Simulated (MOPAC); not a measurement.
# PM7 run of Si2H4ClO (SMILES [SiH2]O[SiH2]Cl)

What is the electrostatic solvation energy at fixed shape (COSMO, hexane) of Si2H4ClO at PM7? 

The results are computed with MOPAC 23.2.5.

6 further runs of the same task are left out: 6 set aside as unsound or not needed.

## 1. The system as given

Si2H4ClO: 8 atoms, total charge 0, spin state doublet. As SMILES, `[SiH2]O[SiH2]Cl`. The coordinates come from a GFN2-xTB relaxation. This is one conformer, not always the lowest.

Bond lengths: Si1–O2 1.631 Å, O2–Si3 1.607 Å, Si3–Cl4 2.007 Å, Si1–H5 1.455 Å, Si1–H6 1.455 Å, Si3–H7 1.455 Å, Si3–H8 1.455 Å. Angles: Si1–O2–Si3 172.5°, O2–Si3–Cl4 107.6°, O2–Si1–H5 106.5°, O2–Si1–H6 106.3°, O2–Si3–H7 107.3°, O2–Si3–H8 107.5°, Cl4–Si3–H7 109.5°, Cl4–Si3–H8 109.5°, H5–Si1–H6 117.4°, H7–Si3–H8 115.1°.

## 2. A single-point energy at PM7

Input file mol.sdf:

```

     RDKit          3D

  8  7  0  0  0  0  0  0  0  0999 V2000
    0.0159    1.2680   -1.4392 Si  0  0  0  0  0  3  0  0  0  0  0  0
   -0.1378    0.1131   -0.2978 O   0  0  0  0  0  0  0  0  0  0  0  0
   -0.1238   -0.9357    0.9197 Si  0  0  0  0  0  4  0  0  0  0  0  0
   -1.4982   -2.3434    0.5252 Cl  0  0  0  0  0  0  0  0  0  0  0  0
    1.3514    1.1207   -1.9980 H   0  0  0  0  0  0  0  0  0  0  0  0
   -0.3019    2.5304   -0.7898 H   0  0  0  0  0  0  0  0  0  0  0  0
   -0.5032   -0.2089    2.1218 H   0  0  0  0  0  0  0  0  0  0  0  0
    1.1975   -1.5441    0.9581 H   0  0  0  0  0  0  0  0  0  0  0  0
  2  1  1  0
  3  2  1  0
  4  3  1  0
  5  1  1  0
  6  1  1  0
  7  3  1  0
  8  3  1  0
M  RAD  1   1   2
M  END
$$$$
```

Input file mol.mop:

```
PM7 BONDS DOUBLET CHARGE=0 RHF PL 1SCF AUX(PRECISION=6) T=10M THREADS=1


Si  0.01590 1  1.26800 1 -1.43920 1
O  -0.13780 1  0.11310 1 -0.29780 1
Si -0.12380 1 -0.93570 1  0.91970 1
Cl -1.49820 1 -2.34340 1  0.52520 1
H   1.35140 1  1.12070 1 -1.99800 1
H  -0.30190 1  2.53040 1 -0.78980 1
H  -0.50320 1 -0.20890 1  2.12180 1
H   1.19750 1 -1.54410 1  0.95810 1
```

Command:

```bash
obabel mol.sdf -omop -xk "PM7 BONDS DOUBLET CHARGE=0 RHF PL 1SCF AUX(PRECISION=6) T=10M THREADS=1" -O mol.mop
mopac mol.mop
```

mol.out:

```text
MOPAC v23.2.5
PM7 CALCULATION RESULTS
[...]
           Empirical Formula: H4 O Si2 Cl  =     8 atoms
      MOLECULAR POINT GROUP   :   Cs
[...]
     SCF FIELD WAS ACHIEVED
[...]
          FINAL HEAT OF FORMATION =       -115.72047 KCAL/MOL =    -484.17444 KJ/MOL
          COSMO AREA              =        145.85 SQUARE ANGSTROMS
          COSMO VOLUME            =        140.29 CUBIC ANGSTROMS
          IONIZATION POTENTIAL    =          9.366506 EV          STATE:   1 DOUBLET A'
          HOMO (SOMO) LUMO (EV)   =      -11.243 ( -5.089) -0.204
          NO. OF FILLED LEVELS    =         12
          AND NO. OF OPEN LEVELS  =          1
          MOLECULAR WEIGHT        =        111.6550         POINT GROUP:  Cs
[...]
                             CARTESIAN COORDINATES
   1   Si        0.015900000     1.268000000    -1.439200000
   2    O       -0.137800000     0.113100000    -0.297800000
   3   Si       -0.123800000    -0.935700000     0.919700000
   4   Cl       -1.498200000    -2.343400000     0.525200000
   5    H        1.351400000     1.120700000    -1.998000000
   6    H       -0.301900000     2.530400000    -0.789800000
   7    H       -0.503200000    -0.208900000     2.121800000
   8    H        1.197500000    -1.544100000     0.958100000
           Empirical Formula: H4 O Si2 Cl  =     8 atoms
      MOLECULAR POINT GROUP   :   Cs
[...]
              NET ATOMIC CHARGES AND DIPOLE CONTRIBUTIONS
  ATOM NO.   TYPE          CHARGE      No. of ELECS.   s-Pop       p-Pop       d-Pop
    1         Si           0.259925        3.7401     0.94066     2.62917     0.17024
    2          O          -0.717102        6.7171     1.61027     5.10683
    3         Si           0.389143        3.6109     0.90266     2.46696     0.24123
    4         Cl          -0.212820        7.2128     1.97994     5.22982     0.00306
    5          H           0.058943        0.9411     0.94106
    6          H           0.059090        0.9409     0.94091
    7          H           0.081559        0.9184     0.91844
    8          H           0.081261        0.9187     0.91874
 DIPOLE           X         Y         Z       TOTAL
 POINT-CHG.     2.362     2.191     0.826     3.326
 HYBRID        -1.132    -0.709    -0.759     1.536
 SUM            1.230     1.482     0.067     1.927
[...]
 * JOB ENDED NORMALLY *
[...]
```

Run time: 0.08 s. Hardware: 1 thread of AMD EPYC 7R43 (Zen 3), shared host.

## 3. A single-point energy at PM7 (COSMO hexane)

mol.sdf is that of step 2.

Input file clh4osi2.mop:

```
PM7 1SCF DOUBLET EPS=1.88 PL BONDS OPEN(1,1) RHF THREADS=1 AUX(PRECISION=6)


Si  0.01590 1  1.26800 1 -1.43920 1
O  -0.13780 1  0.11310 1 -0.29780 1
Si -0.12380 1 -0.93570 1  0.91970 1
Cl -1.49820 1 -2.34340 1  0.52520 1
H   1.35140 1  1.12070 1 -1.99800 1
H  -0.30190 1  2.53040 1 -0.78980 1
H  -0.50320 1 -0.20890 1  2.12180 1
H   1.19750 1 -1.54410 1  0.95810 1
```

Command:

```bash
obabel mol.sdf -omop -xk "PM7 1SCF DOUBLET EPS=1.88 PL BONDS OPEN(1,1) RHF THREADS=1 AUX(PRECISION=6)" -O clh4osi2.mop
mopac clh4osi2.mop
```

clh4osi2.out:

```text
MOPAC v23.2.5
PM7 CALCULATION RESULTS
[...]
           Empirical Formula: H4 O Si2 Cl  =     8 atoms
      MOLECULAR POINT GROUP   :   Cs
[...]
     SCF FIELD WAS ACHIEVED
[...]
          FINAL HEAT OF FORMATION =       -116.64325 KCAL/MOL =    -488.03538 KJ/MOL
          VAN DER WAALS AREA      =        145.85 SQUARE ANGSTROMS
          DIELECTRIC ENERGY       =         -0.04212 EV
          COSMO AREA              =        145.85 SQUARE ANGSTROMS
          COSMO VOLUME            =        140.29 CUBIC ANGSTROMS
          IONIZATION POTENTIAL    =          9.353644 EV          STATE:   1 DOUBLET A'
          HOMO (SOMO) LUMO (EV)   =      -11.320 ( -5.074) -0.205
          NO. OF FILLED LEVELS    =         12
          AND NO. OF OPEN LEVELS  =          1
          MOLECULAR WEIGHT        =        111.6550         POINT GROUP:  Cs
[...]
                             CARTESIAN COORDINATES
   1   Si        0.015900000     1.268000000    -1.439200000
   2    O       -0.137800000     0.113100000    -0.297800000
   3   Si       -0.123800000    -0.935700000     0.919700000
   4   Cl       -1.498200000    -2.343400000     0.525200000
   5    H        1.351400000     1.120700000    -1.998000000
   6    H       -0.301900000     2.530400000    -0.789800000
   7    H       -0.503200000    -0.208900000     2.121800000
   8    H        1.197500000    -1.544100000     0.958100000
           Empirical Formula: H4 O Si2 Cl  =     8 atoms
      MOLECULAR POINT GROUP   :   Cs
[...]
              NET ATOMIC CHARGES AND DIPOLE CONTRIBUTIONS
  ATOM NO.   TYPE          CHARGE      No. of ELECS.   s-Pop       p-Pop       d-Pop
    1         Si           0.257761        3.7422     0.94376     2.62849     0.16999
    2          O          -0.719975        6.7200     1.61077     5.10920
    3         Si           0.394519        3.6055     0.90544     2.45999     0.24005
    4         Cl          -0.234841        7.2348     1.97970     5.25207     0.00307
    5          H           0.061475        0.9385     0.93852
    6          H           0.062151        0.9378     0.93785
    7          H           0.089546        0.9105     0.91045
    8          H           0.089364        0.9106     0.91064
 DIPOLE           X         Y         Z       TOTAL
 POINT-CHG.     2.558     2.383     0.896     3.609
 HYBRID        -1.164    -0.739    -0.777     1.583
 SUM            1.394     1.644     0.119     2.159
[...]
 * JOB ENDED NORMALLY *
[...]
```

Wall time 0.12 s (1 thread of AMD EPYC 7R43 (Zen 3), shared host).

## 4. Outcome

Level: PM7.

| quantity | value |
| --- | --- |
| gas phase: dipole moment | 1.93 D |
| gas phase: heat of formation | -115.7 kcal/mol |
| COSMO, hexane: dipole moment | 2.16 D |
| COSMO, hexane: heat of formation | -116.6 kcal/mol |
| energy change from gas to solvent at fixed shape | -0.040 eV |

In words: The solvent model (COSMO, hexane) lowers the energy by 0.04 eV (−0.9 kcal/mol) at the same shape. It holds the electrostatic part alone, without cavity or dispersion terms.
